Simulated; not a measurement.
# Cu2Te: one candidate structure, part 2 of 2

Where does Cu2Te go from the start given, Li2Pt type (P6/mmm, No. 191)?

DFT PBE, scalar-relativistic, plane waves, PAW.

## Step 4: Relaxing cell and atoms

Input file input.yaml:

```yaml
crystal:
  lattice:
    - [4.1610377445, 0.0, 0.0]
    - [-2.0805188722, 3.6035643928, 0.0]
    - [0.0, 0.0, 3.578613138]
  atoms:
    - { symbol: Cu, position: [0.3333333333, 0.6666666667, 0.5] }
    - { symbol: Cu, position: [0.6666666667, 0.3333333333, 0.5] }
    - { symbol: Te, position: [0.0, 0.0, 0.0] }
basis:
  ecutwfc: 420
kpoints:
  mp_grid: { grid: [15, 15, 14] }
hamiltonian:
  xc: pbe
scf:
  occupations: { method: gaussian, width: 0.1 }
output:
  forces: true
  stress: true
  eigenvalues: true
relax:
  adjacent_minimum: "off"
  f_tol: 0.01
  max_steps: 80
  cell: { stress_tol: 0.05 }
```

Command:

```console
> dft run input.yaml --threads 1 --pin off --max-ram 2560MiB --backend cpu --events-out ev --progress --plain --runs-dir out
```

What it wrote:

```text
Warning: RAYON_NUM_THREADS=1 ignored (pool sized by the plan → 1); use --threads N
Engine: dft, x86_64-unknown-linux-gnu
Pseudopotentials: kind: paw
Pseudopotential: Cu, paw, valence charge 19, recommended cutoff 420 eV (normal), Cu.paw
Pseudopotential: Te, paw, valence charge 16, recommended cutoff 420 eV (normal), Te.paw
Functional definition: PBE
  parameter kappa = 0.804
  parameter beta = 0.06672455060314922
  exchange = pbe_x(kappa = kappa, mu = beta*pi^2/3)
  correlation = pbe_c(beta = beta)
Crystal: 3 atoms, lattice volume = 53.660 Å³
Basis set: ecut = 420 eV, 1025 PW (Γ), exchange–correlation on 60×60×48 points (8 copies of the dense FFT grid, shifted against one another)
Bands: 33, of which v1, the nominal top of the filled ones, is band 27 counted from 1 (26 counted from 0)
Symmetry: 24 space group operations
Space group: P6/mmm (ITA 191), of the structure as read, at distance tolerance 3.8e-5 Å
k-points: 216 of 3150
Non-local potential: Cu, projectors of the file, l = 0: 3, l = 1: 2, l = 2: 3, l = 3: 1
Non-local potential: Te, projectors of the file, l = 0: 2, l = 1: 2, l = 2: 2, l = 3: 2
PAW form: soft (Blöchl's): semilocal exchange-correlation on the pseudo side does not see the compensation charge
PAW one-centre angular grid: Cu, 590 points (default); XC on 64 Gauss nodes
PAW one-centre angular grid: Te, 590 points (default); XC on 64 Gauss nodes
Initial density: superposition of atomic densities (neutral atoms: chi_scale 0, normalization atom), corrected by the library's trained network
Initial wavefunctions: pseudopotential atomic-orbital guess
Functional: x = pbe(κ = 0.804, μ = 0.2195149727645171), c = pbe(β = 0.06672455060314922)
SCF iter   1: F=—  HF=-20229.487727 eV  |F-HF|=—  |Δ(HF+E_count)|=         —  Δρ=2.37e-3  dr2=1.74e-3  ethr=1.77e-3  ⟨swp⟩=5.6  Hψ=26849  notcnv=0  defer=1
preconditioner: auto → Kerker (q_TF=auto, 2.731 Å⁻¹)  [metal: Δε(μ)=0.012 eV  Ē_g=8.670 eV  σ=0.100 eV  W_gap=0.06  n_scr=20 (ndim 8)  ℏωp=26.8 eV  f_vac=0.000  D(μ)=1.32/eV (n_scr^D=8)]
SCF iter   2: F=—  HF=-20229.487332 eV  |F-HF|=—  |Δ(HF+E_count)|=   3.95e-4  Δρ=1.33e-3  dr2=5.58e-4  ethr=3.22e-6  ⟨swp⟩=2.1  Hψ=13234  notcnv=0  defer=2
SCF iter   3: F=—  HF=-20229.487495 eV  |F-HF|=—  |Δ(HF+E_count)|=   1.63e-4  Δρ=5.76e-4  dr2=1.42e-4  ethr=1.03e-6  ⟨swp⟩=2.0  Hψ=9547  notcnv=0  defer=2
SCF iter   4: F=—  HF=-20229.487480 eV  |F-HF|=—  |Δ(HF+E_count)|=   1.51e-5  Δρ=1.67e-4  dr2=9.78e-6  ethr=2.63e-7  ⟨swp⟩=2.0  Hψ=9415  notcnv=0  defer=2
SCF iter   5: F=—  HF=-20229.487456 eV  |F-HF|=—  |Δ(HF+E_count)|=   2.41e-5  Δρ=5.37e-5  dr2=1.53e-6  ethr=1.81e-8  ⟨swp⟩=2.0  Hψ=10113  notcnv=0  defer=2
SCF iter   6: F=—  HF=-20229.487456 eV  |F-HF|=—  |Δ(HF+E_count)|=   1.23e-8  Δρ=1.16e-5  dr2=8.17e-8  ethr=1.85e-10  ⟨swp⟩=7.0  Hψ=35970  notcnv=0
SCF iter   7: F=-20229.487456 eV  HF=-20229.487456 eV  |F-HF|=1.36e-8  |Δ(HF+E_count)|=   2.07e-8  Δρ=8.64e-6  dr2=4.01e-8  ethr=1.51e-10  ⟨swp⟩=4.1  Hψ=23850  notcnv=0
SCF 1 converged in 7 iterations: F = -20229.487456 eV  dr2 = 4.01e-8
relax step   1: F+E_penalty+E_count = -20229.48745588 eV  Δ(F+E_penalty+E_count) = +0.000e0 eV  max|allowed force component| = 1.927e-17 eV/Å  Δτ_max = 0.0000 Å  P = -0.130 GPa  Ω = 53.660 Å³  (7 SCF iters, dr2 threshold 1.00e-7 eV, accepted)
Crystal: 3 atoms, lattice volume = 53.978 Å³
Basis set: ecut = 420 eV, 1027 PW (Γ), exchange–correlation on 60×60×48 points (8 copies of the dense FFT grid, shifted against one another)
Initial density: handed on by an earlier stage of this run
Initial wavefunctions: those handed on with the density
iter 1 solved again at ethr=4.29e-7 eV; its pass at ethr=3.10e-3 eV (dr2=2.32e-4 eV) is discarded
SCF iter   1: F=—  HF=-20229.488788 eV  |F-HF|=—  |Δ(HF+E_count)|=         —  Δρ=7.18e-4  dr2=2.36e-4  ethr=4.29e-7  ⟨swp⟩=2.0  Hψ=38552  notcnv=0
preconditioner: auto → Kerker (q_TF=auto, 2.728 Å⁻¹)  [metal: Δε(μ)=0.018 eV  Ē_g=8.662 eV  σ=0.100 eV  W_gap=0.10  n_scr=20 (ndim 8)  ℏωp=26.7 eV  f_vac=0.000  D(μ)=1.35/eV (n_scr^D=8)]
SCF iter   2: F=—  HF=-20229.488722 eV  |F-HF|=—  |Δ(HF+E_count)|=   6.61e-5  Δρ=2.40e-4  dr2=4.41e-5  ethr=4.29e-7  ⟨swp⟩=2.0  Hψ=8561  notcnv=0
SCF iter   3: F=—  HF=-20229.488715 eV  |F-HF|=—  |Δ(HF+E_count)|=   6.36e-6  Δρ=1.44e-4  dr2=1.81e-5  ethr=8.17e-8  ⟨swp⟩=2.1  Hψ=10025  notcnv=0
SCF iter   4: F=—  HF=-20229.488713 eV  |F-HF|=—  |Δ(HF+E_count)|=   2.02e-6  Δρ=5.52e-5  dr2=1.93e-6  ethr=3.36e-8  ⟨swp⟩=2.0  Hψ=9608  notcnv=0
iter 5 did not close the SCF: its close was put off for the readings that it lacked (scf_convergence_deferred on its scf_iter line)
SCF iter   5: F=-20229.488713 eV  HF=-20229.488713 eV  |F-HF|=6.15e-8  |Δ(HF+E_count)|=   2.43e-7  Δρ=1.20e-5  dr2=1.28e-7  ethr=3.57e-9  ⟨swp⟩=2.0  Hψ=9507  notcnv=0
SCF iter   6: F=-20229.488713 eV  HF=-20229.488713 eV  |F-HF|=6.50e-9  |Δ(HF+E_count)|=   2.68e-8  Δρ=6.62e-6  dr2=3.00e-8  ethr=2.36e-10  ⟨swp⟩=3.0  Hψ=23999  notcnv=0
SCF 2 converged in 6 iterations: F = -20229.488713 eV  dr2 = 3.00e-8
relax step   2: F+E_penalty+E_count = -20229.48871304 eV  Δ(F+E_penalty+E_count) = -1.257e-3 eV  max|allowed force component| = 2.660e-17 eV/Å  Δτ_max = 0.0000 Å  P = -0.470 GPa  Ω = 53.978 Å³  energy of the carried Pulay correction = -1.135e-4 eV  (6 SCF iters, dr2 threshold 3.00e-7 eV, accepted)
Crystal: 3 atoms, lattice volume = 53.706 Å³
Basis set: ecut = 420 eV, 1021 PW (Γ), exchange–correlation on 60×60×48 points (8 copies of the dense FFT grid, shifted against one another)
iter 1 solved again at ethr=6.23e-7 eV; its pass at ethr=3.10e-3 eV (dr2=3.36e-4 eV) is discarded
SCF iter   1: F=—  HF=-20229.489389 eV  |F-HF|=—  |Δ(HF+E_count)|=         —  Δρ=9.51e-4  dr2=3.09e-4  ethr=6.23e-7  ⟨swp⟩=2.0  Hψ=31502  notcnv=0
preconditioner: auto → Kerker (q_TF=auto, 2.731 Å⁻¹)  [metal: Δε(μ)=0.018 eV  Ē_g=8.680 eV  σ=0.100 eV  W_gap=0.10  n_scr=20 (ndim 8)  ℏωp=26.8 eV  f_vac=0.000  D(μ)=1.34/eV (n_scr^D=8)]
SCF iter   2: F=—  HF=-20229.489341 eV  |F-HF|=—  |Δ(HF+E_count)|=   4.81e-5  Δρ=1.79e-4  dr2=1.56e-5  ethr=5.73e-7  ⟨swp⟩=2.0  Hψ=9209  notcnv=0
SCF iter   3: F=—  HF=-20229.489299 eV  |F-HF|=—  |Δ(HF+E_count)|=   4.28e-5  Δρ=1.37e-4  dr2=8.82e-6  ethr=2.89e-8  ⟨swp⟩=2.0  Hψ=9287  notcnv=0
SCF iter   4: F=—  HF=-20229.489297 eV  |F-HF|=—  |Δ(HF+E_count)|=   1.36e-6  Δρ=3.25e-5  dr2=3.25e-7  ethr=1.63e-8  ⟨swp⟩=2.0  Hψ=9335  notcnv=0
iter 5 did not close the SCF: its close was put off for the readings that it lacked (scf_convergence_deferred on its scf_iter line)
SCF iter   5: F=-20229.489297 eV  HF=-20229.489298 eV  |F-HF|=2.53e-8  |Δ(HF+E_count)|=   3.72e-7  Δρ=7.53e-6  dr2=3.37e-8  ethr=6.01e-10  ⟨swp⟩=2.0  Hψ=12954  notcnv=0
SCF iter   6: F=-20229.489298 eV  HF=-20229.489298 eV  |F-HF|=8.51e-10  |Δ(HF+E_count)|=   1.58e-9  Δρ=1.54e-6  dr2=1.64e-9  ethr=6.25e-11  ⟨swp⟩=2.1  Hψ=23163  notcnv=0
SCF 3 converged in 6 iterations: F = -20229.489298 eV  dr2 = 1.64e-9
relax step   3: F+E_penalty+E_count = -20229.48929751 eV  Δ(F+E_penalty+E_count) = -5.845e-4 eV  max|allowed force component| = 1.156e-17 eV/Å  Δτ_max = 0.0000 Å  P = -0.071 GPa  Ω = 53.706 Å³  energy of the carried Pulay correction = +1.484e-5 eV  (6 SCF iters, dr2 threshold 3.00e-7 eV, accepted)
iter 1 solved again at ethr=2.02e-8 eV; its pass at ethr=3.10e-3 eV (dr2=1.09e-5 eV) is discarded
SCF iter   1: F=—  HF=-20229.489365 eV  |F-HF|=—  |Δ(HF+E_count)|=         —  Δρ=1.76e-4  dr2=1.04e-5  ethr=2.02e-8  ⟨swp⟩=2.0  Hψ=31594  notcnv=0
preconditioner: auto → Kerker (q_TF=auto, 2.731 Å⁻¹)  [metal: Δε(μ)=0.018 eV  Ē_g=8.691 eV  σ=0.100 eV  W_gap=0.10  n_scr=20 (ndim 8)  ℏωp=26.8 eV  f_vac=0.000  D(μ)=1.33/eV (n_scr^D=8)]
SCF iter   2: F=—  HF=-20229.489332 eV  |F-HF|=—  |Δ(HF+E_count)|=   3.35e-5  Δρ=3.42e-5  dr2=5.71e-7  ethr=1.92e-8  ⟨swp⟩=2.0  Hψ=9223  notcnv=0
SCF iter   3: F=—  HF=-20229.489331 eV  |F-HF|=—  |Δ(HF+E_count)|=   2.58e-7  Δρ=2.66e-5  dr2=3.26e-7  ethr=1.06e-9  ⟨swp⟩=2.0  Hψ=9345  notcnv=0
iter 4 did not close the SCF: its close was put off for the readings that it lacked (scf_convergence_deferred on its scf_iter line)
SCF iter   4: F=-20229.489331 eV  HF=-20229.489331 eV  |F-HF|=5.22e-9  |Δ(HF+E_count)|=   5.56e-8  Δρ=6.35e-6  dr2=1.57e-8  ethr=6.03e-10  ⟨swp⟩=2.0  Hψ=9223  notcnv=0
iter 5 did not close the SCF: its close was put off for the readings that it lacked (scf_convergence_deferred on its scf_iter line)
SCF iter   5: F=-20229.489331 eV  HF=-20229.489331 eV  |F-HF|=1.17e-9  |Δ(HF+E_count)|=   1.08e-8  Δρ=1.37e-6  dr2=1.81e-9  ethr=2.90e-11  ⟨swp⟩=2.0  Hψ=10574  notcnv=0
SCF iter   6: F=-20229.489331 eV  HF=-20229.489331 eV  |F-HF|=9.82e-11  |Δ(HF+E_count)|=  1.13e-10  Δρ=3.37e-7  dr2=1.29e-10  ethr=3.35e-12  ⟨swp⟩=2.0  Hψ=21134  notcnv=0
SCF 4 converged in 6 iterations: F = -20229.489331 eV  dr2 = 1.29e-10
relax step   4: F+E_penalty+E_count = -20229.48933145 eV  Δ(F+E_penalty+E_count) = -3.394e-5 eV  max|allowed force component| = 3.739e-17 eV/Å  Δτ_max = 0.0000 Å  P = +0.001 GPa  Ω = 53.660 Å³  energy of the carried Pulay correction = +3.764e-5 eV  (6 SCF iters, dr2 threshold 1.75e-8 eV, accepted)
Basis set: ecut = 420 eV, 1021 PW (Γ), exchange–correlation on 60×60×50 points (8 copies of the dense FFT grid, shifted against one another)
Initial wavefunctions: pseudopotential atomic-orbital guess (no wavefunctions were taken with the density)
iter 1 solved again at ethr=2.37e-8 eV; its pass at ethr=3.10e-3 eV (dr2=1.28e-5 eV) is discarded
SCF iter   1: F=—  HF=-20229.489208 eV  |F-HF|=—  |Δ(HF+E_count)|=         —  Δρ=1.77e-4  dr2=3.61e-7  ethr=2.37e-8  ⟨swp⟩=4.0  Hψ=49680  notcnv=0
preconditioner: auto → Kerker (q_TF=auto, 2.731 Å⁻¹)  [metal: Δε(μ)=0.018 eV  Ē_g=8.692 eV  σ=0.100 eV  W_gap=0.10  n_scr=20 (ndim 8)  ℏωp=26.8 eV  f_vac=0.000  D(μ)=1.33/eV (n_scr^D=8)]
SCF iter   2: F=—  HF=-20229.489262 eV  |F-HF|=—  |Δ(HF+E_count)|=   5.41e-5  Δρ=9.03e-5  dr2=9.95e-8  ethr=6.69e-10  ⟨swp⟩=1.3  Hψ=7379  notcnv=0
SCF iter   3: F=—  HF=-20229.489288 eV  |F-HF|=—  |Δ(HF+E_count)|=   2.60e-5  Δρ=4.67e-6  dr2=4.49e-9  ethr=1.84e-10  ⟨swp⟩=1.9  Hψ=9594  notcnv=0
SCF iter   4: F=—  HF=-20229.489288 eV  |F-HF|=—  |Δ(HF+E_count)|=   1.08e-8  Δρ=4.65e-7  dr2=6.42e-11  ethr=8.31e-12  ⟨swp⟩=2.1  Hψ=10844  notcnv=0
iter 5 did not close the SCF: its close was put off for the readings that it lacked (scf_convergence_deferred on its scf_iter line)
SCF iter   5: F=-20229.489288 eV  HF=-20229.489288 eV  |F-HF|=4.37e-11  |Δ(HF+E_count)|=  1.42e-10  Δρ=2.14e-7  dr2=7.21e-12  ethr=1.00e-12  ⟨swp⟩=1.0  Hψ=7131  notcnv=0
SCF iter   6: F=-20229.489288 eV  HF=-20229.489288 eV  |F-HF|=0.00e0  |Δ(HF+E_count)|=  4.73e-11  Δρ=9.27e-8  dr2=2.36e-12  ethr=1.00e-12  ⟨swp⟩=4.6  Hψ=32474  notcnv=0
SCF 5 converged in 6 iterations: F = -20229.489288 eV  dr2 = 2.36e-12
relax step   5: F+E_penalty+E_count = -20229.48928816 eV  Δ(F+E_penalty+E_count) = +4.329e-5 eV  max|allowed force component| = 3.816e-17 eV/Å  Δτ_max = 0.0000 Å  P = +0.001 GPa  Ω = 53.660 Å³  stress off target by 2.56e-3 GPa  SCF on the basis re-selected at this cell (its energy is not comparable with the rows above)  (6 SCF iters)
basis re-selected at this cell: Δ(F+E_penalty+E_count) = +4.329e-5 eV, ΔP = +0.000 GPa vs the last step (what re-selecting the basis moved, of the pressure what is left beyond the Pulay correction that the steps carried, after the strain that the cell walked since its last selection, with what the two solves' SCF thresholds leave and, on support functions, any second-order correction that the steps lacked; it is no measure of the basis error at this ecutwfc). The dense FFT grid was sized anew with the basis: this SCF ran on 30×30×25 points, the steps before it on 30×30×24, so part of this shift can come from that change (see relax.cell in the input reference). This SCF's stress stands 2.56e-3 GPa from its target on what of the cell is left free (relax.cell.stress_tol is 5.00e-2 GPa) and its largest allowed force component is 3.82e-17 eV/Å (relax.f_tol is 1.00e-2 eV/Å): within both
SCF converged after 6 iterations
Free energy (F): -20229.489288 eV
Harris-Foulkes:  -20229.489288 eV  (|F-HF|=0.00e0)
Internal energy: -20229.482629 eV  (E = F + TS)
E sigma→0 (E₀):  -20229.485959 eV
Entropy (-TS):   -0.006659 eV (-2.220 meV/atom)
Fermi energy:    13.455231 eV
--- Per-component energies (eV) ---
  E_band       = -1033.481079
  E_kinetic    = 780.609367
  E_local      = -10596.316165  (includes V_loc(G=0)·N_el)
  E_nonlocal   = 481.195606
  E_hartree    = 4968.461085
  E_xc         = -301.353323
  E_vxc        = -332.544376  (∫ρ·V_xc dr)
  E_paw        = -7998.744420  (= ΣΔE_a)
  E_vpaw       = -1303.347860  (= ΣTr[D̂ρ^β])
  E_aug_tail   = 0.000363  (compensation charges beyond the density's cutoff)
  E_ewald      = -7563.335142
  E_smearing   = -0.006659  (= −TS)
  E_closure    = -0.000000  (closes the sum)
  Σ components = -20229.489288   (vs F -20229.489288, Δ=0.00e0)
--- Forces (eV/Å), atoms counted from 1 ---
  atom   1  Cu     0.00000000     0.00000000    -0.00000000
  atom   2  Cu    -0.00000000    -0.00000000     0.00000000
  atom   3  Te     0.00000000    -0.00000000     0.00000000
  max |Σ_I F_I| component: 1.04e-17 eV/Å
--- Stress (GPa, compression-positive) ---
        0.002559       0.000000       0.000000
        0.000000       0.002559       0.000000
        0.000000       0.000000      -0.001508
  P = ⅓ Tr σ = 0.0012 GPa (0.012 kbar)
--- Band table (eV; the first three rows and the last of 216) ---
  k-point 0: bands = ["-98.9677", "-98.9501", "-56.4267", "-56.4267", "-56.3448", "-56.3448", "-56.2834", "-56.2669", "-23.9570", "-23.9272", "-23.9272", "-23.8895", "-23.8895", "0.4396", "9.6113", "9.6113", "9.8281", "10.4295", "10.4295", "10.5316", "10.5316", "11.1223", "11.3057", "11.3057", "12.1787", "12.2359", "13.3136", "13.3136", "16.7139", "16.7139", "18.5699", "19.3600", "22.8600"]
  k-point 1: bands = ["-98.9677", "-98.9501", "-56.4267", "-56.4267", "-56.3448", "-56.3448", "-56.2834", "-56.2669", "-23.9563", "-23.9274", "-23.9274", "-23.8895", "-23.8895", "0.4877", "9.6375", "9.6375", "9.6800", "10.4250", "10.4250", "10.5253", "10.5253", "11.1401", "11.2877", "11.2877", "11.4800", "12.9249", "13.3331", "13.3331", "16.7804", "16.7804", "18.8834", "19.3877", "22.5240"]
  k-point 2: bands = ["-98.9677", "-98.9501", "-56.4267", "-56.4267", "-56.3448", "-56.3448", "-56.2835", "-56.2670", "-23.9542", "-23.9279", "-23.9279", "-23.8895", "-23.8895", "0.6294", "9.1479", "9.7139", "9.7139", "10.4094", "10.4094", "10.5112", "10.5112", "11.0206", "11.1904", "11.2350", "11.2350", "13.3892", "13.3892", "13.5135", "16.9760", "16.9760", "19.4716", "19.6918", "21.7871"]
  k-point 215: bands = ["-98.9589", "-98.9589", "-56.4350", "-56.3858", "-56.3858", "-56.3366", "-56.2756", "-56.2756", "-23.9408", "-23.9318", "-23.9318", "-23.8877", "-23.8877", "2.6268", "7.8290", "8.8770", "8.8770", "9.9066", "9.9066", "10.4126", "10.6974", "11.3037", "11.3037", "11.4793", "11.8975", "12.1169", "12.1169", "12.2274", "12.2274", "20.1525", "20.1525", "21.3705", "24.1574"]
--- Relaxed structure (4 steps of the walk, 4 accepted, 1 SCFs on fresh bases) ---
  F+E_penalty+E_count = -20229.48928816 eV   max|allowed force component| = 3.816e-17 eV/Å   (the final SCF, on the basis selected at the relaxed cell)
  cell:  # Å, volume = 53.6595 Å³
    - [4.143105057213767, -2.8743154351247937e-11, 2.3281202115298432e-30]
    - [-2.0715525285819916, 3.5880342301092747, -2.9081588496304185e-19]
    - [-1.3400070985394117e-33, -2.888022616542816e-19, 3.6096435662214263]
  atoms:
    - { symbol: Cu, position: [0.33333333333333337, 0.6666666666666667, 0.5] }
    - { symbol: Cu, position: [0.6666666666666667, 0.3333333333333333, 0.5] }
    - { symbol: Te, position: [-6.182985560356579e-36, -2.152651371236599e-35, -2.897817305224548e-70] }
```

Wall time 3.2 min (1 thread of an x86-64 CPU, shared host); peak memory 0.59 GiB.

Step by step:

```
step  energy from step 1 (eV/cell)  largest force component (eV/Å)  pressure (GPa)  volume (Å³)
   1                        0.0000                          0.0000           -0.13        53.66
   2                       -0.0013                          0.0000           -0.47        53.98
   3                       -0.0018                          0.0000           -0.07        53.71
   4                       -0.0019                          0.0000            0.00        53.66
   5                       -0.0018                          0.0000            0.00        53.66
```

Step 1 is the start. Step 5 repeats the geometry before it on a plane-wave basis chosen anew for that cell, so its energy need not be comparable with the rows above.

|  | before | after | change |
| --- | --- | --- | --- |
| a (Å) | 4.161 | 4.143 | -0.4 % |
| b (Å) | 4.161 | 4.143 | -0.4 % |
| c (Å) | 3.579 | 3.610 | +0.9 % |
| volume (Å³/atom) | 17.89 | 17.89 | 0.0 % |
| shortest distance (Å) | 2.402 | 2.392 | -0.4 % |
| space group (0.01 Å) | P6/mmm | P6/mmm | same |

Forces and stress were held to the start's 24 operations: a distortion of lower symmetry was not tested.

## Step 5: A run with other settings

Input file input.yaml:

```yaml
crystal:
  lattice:
    - [4.1431050572, 0.0, 0.0]
    - [-2.0715525286, 3.5880342301, 0.0]
    - [0.0, 0.0, 3.6096435662]
  atoms:
    - { symbol: Cu, position: [0.3333333333, 0.6666666667, 0.5] }
    - { symbol: Cu, position: [0.6666666667, 0.3333333333, 0.5] }
    - { symbol: Te, position: [0.0, 0.0, 0.0] }
basis:
  ecutwfc: 420
kpoints:
  mp_grid: { grid: [15, 15, 14] }
hamiltonian:
  xc: pbe96
scf:
  occupations: { method: gaussian, width: 0.1 }
  max_iter: 75
output:
  forces: true
  eigenvalues: true
  stress: true
```

Command:

```console
> dft run input.yaml --threads 1 --pin off --max-ram 2560MiB --backend cpu --events-out ev --progress --plain --runs-dir out
```

What it wrote:

```text
Error: YAML parse error: error: line 15 column 7: hamiltonian.xc: unknown variant `pbe96`, expected one of `lda`, `lda-pw`, `pw92`, `pbe`, `pbesol`, `rpbe`, `revpbe`, `blyp`, `pbe0`, `revpbe0`, `b3lyp`, `b3lyp5`, `hse06`, `wpbeh`, `hiss`, `lc_wpbe`, `cam_b3lyp`, `hf`, `r2scan`, `r2scanh`, `r2scan0`, `r2scan50`
  --> <input>:15:7
   |
13 |   mp_grid: { grid: [15, 15, 14] }
14 | hamiltonian:
15 |   xc: pbe96
   |       ^ hamiltonian.xc: unknown variant `pbe96`, expected one of `lda`, `lda-pw`, `pw92`, `pbe`, `pbesol`, `rpbe`, `revpbe`, `blyp`, `pbe0`, `revpbe0`, `b3lyp`, `b3lyp5`, `hse06`, `wpbeh`, `hiss`, `lc_wpbe`, `cam_b3lyp`, `hf`, `r2scan`, `r2scanh`, `r2scan0`, `r2scan50`
16 | scf:
17 |   occupations: { method: gaussian, width: 0.1 }
   |
```

It took 0.02 s on 1 thread, shared host; peak memory 0.05 GiB.

## Step 6: Reading the log

Nothing was computed: the input was turned down at the start. It says: «line 15 column 7: hamiltonian.xc: unknown variant `pbe96`, expected one of `lda`, `lda-pw`, `pw92`, `pbe`, `pbesol`, `rpbe`, `revpbe`, `blyp`, ...»

The suspect setting: hamiltonian.xc is pbe96. The method's name matches nothing in the program's list.

The cure: set hamiltonian.xc to pbe. Any name on the list would pass the check; a listed functional of a like name need not be the same functional.

## Step 7: Results

What follows sums up all 2 parts. Changes of volume or cell count from the first structure of part 1.

Formation energies count from the elements, computed with the same settings in runs not shown here.

| quantity | value |
| --- | --- |
| cell | a = 4.143 Å, b = 4.143 Å, c = 3.610 Å, α = 90.00°, β = 90.00°, γ = 120.00° |
| space group | P6/mmm (No. 191) |
| volume | 17.89 Å³/atom |
| gap on the mesh | none (metal) |
| formation energy from the elements | +0.274 eV/atom |

**Reading.** The space group stayed P6/mmm, and from the first guess the volume went from 22.94 to 17.89 Å³/atom. The formation energy of +0.27 eV/atom is positive, so the elements lie lower than this structure; another structure of the compound can lie lower. The runs treat Te without spin-orbit coupling.
